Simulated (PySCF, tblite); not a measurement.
# C₅H₄BrCl₂F: geometry, infrared bands and NMR shifts

Aim: predict the infrared bands and NMR shifts of C₅H₄BrCl₂F (`F[C@@H]1/C(=C/C(Cl)Cl)[C@@H]1Br`).

Computed with tblite 0.8.0 and PySCF 2.14.0, with density-fitted response routines of our own, on a single molecule in the gas phase. Atoms are numbered from 0 throughout.

## (1) Starting geometry

13 atoms, charge 0, multiplicity 1; geometry from: force field or distance geometry start.

Bonds of the start (Å): F0–C1 1.39, C1–C2 1.50, C2–C3 1.34, C3–C4 1.48, C4–Cl5 1.78, C4–Cl6 1.79, C2–C7 1.47, C7–Br8 1.91, C7–C1 1.51, C1–H9 1.09, C3–H10 1.11, C4–H11 1.11, C7–H12 1.10.

## (2) Optimising the geometry with GFN2-xTB

Job settings and geometry (Å):

```
{"job": {"kind": "relax", "xc": "GFN2-xTB", "basis": "xTB"}, "charge": 0, "multiplicity": 1}
F     -2.165400    -1.047000     1.564100
C     -1.847300    -0.587800     0.296200
C     -0.416400    -0.275400    -0.015500
C      0.817000    -0.712900    -0.297000
C      1.938600     0.221100    -0.552800
Cl     2.468500     0.783800     1.055400
Cl     3.303200    -0.665600    -1.299200
C     -1.358600     0.837300     0.173000
Br    -1.127200     1.928500     1.724300
H     -2.359800    -1.103200    -0.518500
H      0.976200    -1.811000    -0.303400
H      1.624100     1.075700    -1.179700
H     -1.857200     1.357000    -0.664500
```

Started as:

```sh
$ OMP_NUM_THREADS=1 python probes_run.py task.json out
```

The driver reads the jobs from task.json and runs them one after another.

Log:

```text
step      E/eV     max force
  0    -832.02034    1.957
  1    -832.12688    1.223
  2    -832.17951    0.804
  3    -832.20750    0.407
  4    -832.22733    0.460
  5    -832.24236    0.406
  6    -832.25811    0.287
  7    -832.26871    0.283
  8    -832.27667    0.237
  9    -832.28154    0.186
 10    -832.28454    0.127
 11    -832.28663    0.144
 12    -832.28843    0.113
 13    -832.28993    0.114
 14    -832.29103    0.080
 15    -832.29184    0.071
 16    -832.29258    0.077
 17    -832.29328    0.073
 18    -832.29387    0.064
 19    -832.29437    0.059
 20    -832.29492    0.072
 21    -832.29569    0.082
 22    -832.29670    0.099
 23    -832.29790    0.095
 24    -832.29923    0.109
 25    -832.30068    0.121
 26    -832.30218    0.111
 27    -832.30349    0.090
 28    -832.30462    0.079
 29    -832.30573    0.113
 30    -832.30695    0.134
 31    -832.30831    0.122
 32    -832.30964    0.091
 33    -832.31080    0.086
 34    -832.31177    0.073
 35    -832.31267    0.093
 36    -832.31369    0.105
 37    -832.31510    0.126
 38    -832.31717    0.170
 39    -832.31984    0.167
 40    -832.32235    0.156
 41    -832.32413    0.116
 42    -832.32538    0.181
 43    -832.32719    0.111
 44    -832.32975    0.117
 45    -832.33228    0.123
 46    -832.33423    0.162
 47    -832.33599    0.165
 48    -832.33819    0.119
 49    -832.33946    0.093
 50    -832.34007    0.078
 51    -832.34069    0.055
 52    -832.34125    0.044
 53    -832.34161    0.050
 54    -832.34198    0.064
 55    -832.34244    0.065
 56    -832.34313    0.067
 57    -832.34404    0.082
 58    -832.34515    0.087
 59    -832.34646    0.099
 60    -832.34793    0.088
 61    -832.34869    0.144
 62    -832.34978    0.080
 63    -832.35043    0.064
 64    -832.35101    0.062
 65    -832.35166    0.067
 66    -832.35260    0.084
 67    -832.35342    0.074
 68    -832.35388    0.048
 69    -832.35411    0.042
 70    -832.35426    0.042
 71    -832.35437    0.024
 72    -832.35443    0.019
 73    -832.35447    0.017
 74    -832.35452    0.017
 75    -832.35459    0.023
 76    -832.35467    0.021
 77    -832.35475    0.027
 78    -832.35483    0.032
 79    -832.35494    0.033
 80    -832.35508    0.031
 81    -832.35521    0.023
 82    -832.35530    0.019
 83    -832.35537    0.017
 84    -832.35542    0.015
 85    -832.35548    0.016
 86    -832.35553    0.012
 87    -832.35555    0.012
 88    -832.35557    0.012
 89    -832.35559    0.011
 90    -832.35562    0.010
 91    -832.35564    0.010
 92    -832.35565    0.007
```

The steps of the relaxation: (not every step is listed)

| step | energy from step 0 (eV) | largest force (eV/Å) |
| --- | --- | --- |
| 0 | 0.0000 | 1.9574 |
| 1 | -0.1065 | 1.2228 |
| 2 | -0.1592 | 0.8042 |
| 3 | -0.1872 | 0.4069 |
| 4 | -0.2070 | 0.4604 |
| 5 | -0.2220 | 0.4055 |
| 6 | -0.2378 | 0.2867 |
| 7 | -0.2484 | 0.2834 |
| 8 | -0.2563 | 0.2374 |
| 15 | -0.2715 | 0.0714 |
| 22 | -0.2764 | 0.0991 |
| 29 | -0.2854 | 0.1133 |
| 36 | -0.2933 | 0.1051 |
| 43 | -0.3068 | 0.1112 |
| 50 | -0.3197 | 0.0781 |
| 57 | -0.3237 | 0.0821 |
| 64 | -0.3307 | 0.0624 |
| 71 | -0.3340 | 0.0243 |
| 78 | -0.3345 | 0.0316 |
| 85 | -0.3351 | 0.0158 |
| 87 | -0.3352 | 0.0122 |
| 88 | -0.3352 | 0.0122 |
| 89 | -0.3352 | 0.0109 |
| 90 | -0.3353 | 0.0104 |
| 91 | -0.3353 | 0.0103 |
| 92 | -0.3353 | 0.0075 |

Close pairs (by a distance rule), those that changed most:

| bond | before (Å) | after (Å) | change (Å) |
| --- | --- | --- | --- |
| C1–C2 | 1.497 | 1.467 | -0.030 |
| F0–C1 | 1.386 | 1.356 | -0.029 |
| C3–H10 | 1.110 | 1.081 | -0.029 |
| C2–C3 | 1.339 | 1.314 | -0.025 |
| C7–Br8 | 1.911 | 1.934 | +0.023 |
| C7–H12 | 1.105 | 1.082 | -0.023 |
| C4–H11 | 1.106 | 1.092 | -0.014 |
| C1–H9 | 1.092 | 1.086 | -0.006 |

The end geometry stands in the next job.

## (3) Vibrational analysis with GFN2-xTB

Job settings and geometry (Å):

```
{"job": {"kind": "ir", "xc": "GFN2-xTB", "basis": "xTB"}, "charge": 0, "multiplicity": 1}
F     -2.181460    -0.959023     1.529054
C     -1.839259    -0.635806     0.257364
C     -0.434894    -0.333892    -0.040039
C      0.823116    -0.712649    -0.050167
C      1.937452     0.233101    -0.325531
Cl     3.165848     0.107170     0.957805
Cl     2.677865    -0.179286    -1.901460
C     -1.390105     0.776644    -0.065577
Br    -1.289219     2.118966     1.322558
H     -2.472670    -1.164968    -0.448030
H      1.099299    -1.743253     0.122778
H      1.612481     1.273778    -0.378234
H     -1.712842     1.219705    -0.998249
```

Log:

```text
mode    cm-1     km/mol
  1      21.9      1.32
  2      47.4      2.21
  3      64.1      0.69
  4     120.7      4.20
  5     137.0      1.96
  6     196.4      2.30
  7     238.3      7.81
  8     332.1      0.97
  9     367.0      6.39
 10     419.1      7.88
 11     474.6      4.20
 12     547.2     14.30
 13     625.7     13.95
 14     668.9      4.30
 15     729.0      6.42
 16     812.5     17.54
 17     860.9      9.14
 18     939.4     17.41
 19     977.2      0.69
 20    1021.5     19.09
 21    1050.1     11.54
 22    1093.6     10.12
 23    1142.0     59.06
 24    1156.1     17.82
 25    1165.9      5.03
 26    1183.8     18.54
 27    1258.2     18.71
 28    1326.6     36.86
 29    1847.8      2.38
 30    2947.7      0.23
 31    3014.3      5.62
 32    3040.2      2.27
 33    3073.8      2.21
```

The strongest bands and the atoms that carry them (share of the mass-weighted mode):

| cm⁻¹ | km/mol | atoms |
| --- | --- | --- |
| 812 | 17.5 | C3 19 %, C1 16 %, H10 16 %, H12 15 % |
| 939 | 17.4 | H12 20 %, C1 19 %, C2 18 %, C3 13 % |
| 1022 | 19.1 | H12 50 %, C1 20 %, C7 13 % |
| 1142 | 59.1 | H11 92 % |
| 1156 | 17.8 | H12 42 %, H11 29 % |
| 1184 | 18.5 | H9 45 %, C7 16 % |
| 1258 | 18.7 | H9 31 %, H10 27 %, C1 22 % |
| 1327 | 36.9 | C1 29 %, C3 20 %, H10 19 %, C7 10 % |

## (4) NMR shieldings: PBE0/pcSseg-1

The job, as its differences from that of step 3:

```diff
@@ -1,2 +1,2 @@
-{"job": {"kind": "ir", "xc": "GFN2-xTB", "basis": "xTB"}, "charge": 0, "multiplicity": 1}
+{"job": {"kind": "nmr", "xc": "PBE0", "basis": "pcSseg-1"}, "charge": 0, "multiplicity": 1}
 F     -2.181460    -0.959023     1.529054
```

Method: GIAO PBE0/pcSseg-1 NMR shielding, non-relativistic, gas phase.

Log:

```text
coarse grid: 61056 points
cycle   1  E = -3785.9076053576  dE =  2.282e-01  |g| = 8.809e-01  |ddm| = 3.698e+00
cycle   2  E = -3785.8373178070  dE =  7.029e-02  |g| = 9.223e-01  |ddm| = 1.391e+00
cycle   3  E = -3785.9749448179  dE = -1.376e-01  |g| = 2.406e-01  |ddm| = 1.016e+00
cycle   4  E = -3785.9854585348  dE = -1.051e-02  |g| = 5.493e-02  |ddm| = 2.411e-01
cycle   5  E = -3785.9859145512  dE = -4.560e-04  |g| = 1.363e-02  |ddm| = 6.823e-02
cycle   6  E = -3785.9859621855  dE = -4.763e-05  |g| = 2.931e-03  |ddm| = 1.891e-02
cycle   7  E = -3785.9859636200  dE = -1.435e-06  |g| = 1.088e-03  |ddm| = 3.533e-03
final grid: 125704 points
cycle   8  E = -3785.9859504848  dE =  4.813e-07  |g| = 1.887e-03  |ddm| = 3.252e-03
cycle   9  E = -3785.9859485732  dE =  1.912e-06  |g| = 3.439e-03  |ddm| = 4.568e-03
cycle  10  E = -3785.9859512479  dE = -2.675e-06  |g| = 2.500e-04  |ddm| = 2.999e-03
cycle  11  E = -3785.9859512615  dE = -1.359e-08  |g| = 2.247e-05  |ddm| = 2.642e-04
cycle  12  E = -3785.9859512616  dE = -9.913e-11  |g| = 7.567e-06  |ddm| = 3.203e-05
converged SCF energy = -3785.9859512616

GIAO shielding tensors (ppm)
atom      isotropic    diamagn.    paramagn.     s11        s22        s33       span
  0 F      398.458     467.580     -69.122    364.808    388.980    441.586     76.778
  1 C      114.931     243.698    -128.767     65.853     90.549    188.389    122.536
  2 C       56.076     255.486    -199.411    -29.251     12.260    185.217    214.467
  3 C       48.171     252.153    -203.982    -54.276     59.015    139.773    194.049
  4 C      103.428     241.225    -137.797     67.002    118.859    124.425     57.423
  5 Cl     656.281    1144.532    -488.251    379.088    590.574    999.182    620.094
  6 Cl     639.650    1144.536    -504.886    322.134    597.213    999.603    677.469
  7 C      151.638     248.501     -96.863    113.175    137.102    204.638     91.463
  8 Br    2191.238    3120.615    -929.377   1598.090   1935.708   3039.915   1441.825
  9 H       26.571      28.668      -2.097     21.614     25.615     32.486     10.872
 10 H       24.888      29.377      -4.489     22.426     23.528     28.711      6.285
 11 H       25.096      26.972      -1.876     20.742     23.284     31.264     10.522
 12 H       28.130      28.402      -0.272     21.351     25.812     37.227     15.876
```

Wall time 43 s (1 thread of Arm Neoverse V1, shared host); peak memory 0.96 GiB.

Shifts follow as δ = σ(reference) − σ, with reference shieldings (ppm) from runs at the same level and on the same kind of geometry: 1H TMS 31.72, 13C TMS 186.9, 19F CFCl3 170.9, 35Cl HCl 950, 79Br HBr 2622. The references are single molecules in the gas phase, so shifts against H2O, NH3, PH3, H3PO4 or CFCl3 are not on the usual liquid scales and can be off by tens of ppm.

| atoms | environment | σ (ppm) | δ (ppm) | δ scaled to CDCl3 |
| --- | --- | --- | --- | --- |
| C3 | alkene CH | 48.2 | 138.8 | 133.5 |
| C2 | fully substituted alkene carbon | 56.1 | 130.8 | 125.8 |
| C4 | allylic sp3 CH bonded to 2 Cl | 103.4 | 83.5 | 79.6 |
| C1 | three-membered-ring carbon bearing a halogen | 114.9 | 72.0 | 68.4 |
| C7 | three-membered-ring carbon bearing a halogen | 151.6 | 35.3 | 17.7 |
| H10 | hydrogen on an alkene CH | 24.89 | 6.83 | 6.54 |
| H11 | hydrogen on an allylic sp3 CH bonded to 2 Cl | 25.10 | 6.62 | 6.35 |
| H9 | hydrogen on a three-membered-ring carbon bearing a halogen | 26.57 | 5.15 | 4.96 |
| H12 | hydrogen on a three-membered-ring carbon bearing a halogen | 28.13 | 3.59 | 3.49 |
| F0 | fluorine on an sp3 carbon | 398.5 | -227.5 | – |
| Cl6 | chlorine bonded to C | 640 | 310 | – |
| Cl5 | chlorine bonded to C | 656 | 293 | – |
| Br8 | bromine bonded to C | 2191 | 431 | – |

The scaled column applies a straight-line fit of computed shieldings to shifts measured in CDCl3, with any fitted terms for Cl, Br or S neighbours, and one for carbons that bear F (root-mean-square error 0.16 ppm for H, 1.9 ppm for C).

Charges from the same density, by scheme (e):

| atoms | Mulliken | IAO | Hirshfeld | ESP fit |
| --- | --- | --- | --- | --- |
| F0 | -0.28 | -0.29 | -0.10 | -0.16 |
| C1 | 0.33 | 0.16 | 0.05 | 0.09 |
| C2 | -0.06 | -0.03 | -0.02 | 0.07 |
| C3 | 0.00 | -0.13 | -0.04 | -0.14 |
| C4 | -0.23 | -0.09 | 0.04 | -0.31 |
| Cl5 | -0.04 | -0.06 | -0.04 | -0.01 |
| Cl6 | -0.05 | -0.07 | -0.05 | -0.03 |
| C7 | -0.27 | -0.22 | -0.04 | -0.31 |
| Br8 | -0.06 | -0.01 | -0.02 | -0.01 |

Mayer bond orders: F0–C1 0.98, C1–C2 0.91, C2–C3 1.83, C3–C4 0.96, C4–Cl5 1.02, C4–Cl6 1.01, C2–C7 0.87, C7–Br8 1.05, C7–C1 0.87.

Ring of atoms C1, C2, C7: NICS(0) -26.7, NICS(1) -7.6, NICS(1)zz -14.0 ppm (means of both faces; NICS(1) differs between them: -9.2 and -6.0).

The two faces differ (NICS(1)zz -7.8 and -20.2 ppm).

In rings of three or four atoms NICS is ruled by the nearby σ bonds, so it says little on aromaticity.

## (5) Results

```
                                 quantity                               value
strongest single infrared mode (GFN2-xTB)                1142 cm⁻¹, 59 km/mol
             zero-point energy (GFN2-xTB)                       47.0 kcal/mol
   13C shifts against TMS (PBE0/pcSseg-1)  138.8, 130.8, 83.5, 72.0, 35.3 ppm
    1H shifts against TMS (PBE0/pcSseg-1)          6.83, 6.62, 5.15, 3.59 ppm
 19F shifts against CFCl3 (PBE0/pcSseg-1)                          -227.5 ppm
  35Cl shifts against HCl (PBE0/pcSseg-1)                        310, 293 ppm
  79Br shifts against HBr (PBE0/pcSseg-1)                             431 ppm
```

What this shows: Over 92 steps the energy fell by 0.335 eV; of the close pairs, C1–C2 changed most, 1.497 to 1.467 Å. All 33 modes are real, so the xTB geometry is a minimum. The strongest single mode, at 1142 cm⁻¹, moves mainly H11. GFN2-xTB is a fitted tight-binding method: band positions and strengths are rough. Its intensities can rank the bands wrongly. C4, C7 stand next to heavy halogen, whose spin-orbit shielding this run leaves out, so the computed shift lies too far downfield, most of all for carbon beside Br or I. The most deshielded hydrogen is H10 (hydrogen on an alkene CH), at 6.83 ppm: attached to an sp2 carbon and in the plane of the double bond. At PBE0/pcSseg-1: The widest tensor belongs to Br8: span 1442 ppm, with a paramagnetic part of -929 ppm. Spin-orbit coupling is left out, which matters for shieldings and couplings at and beside the heavy atoms.
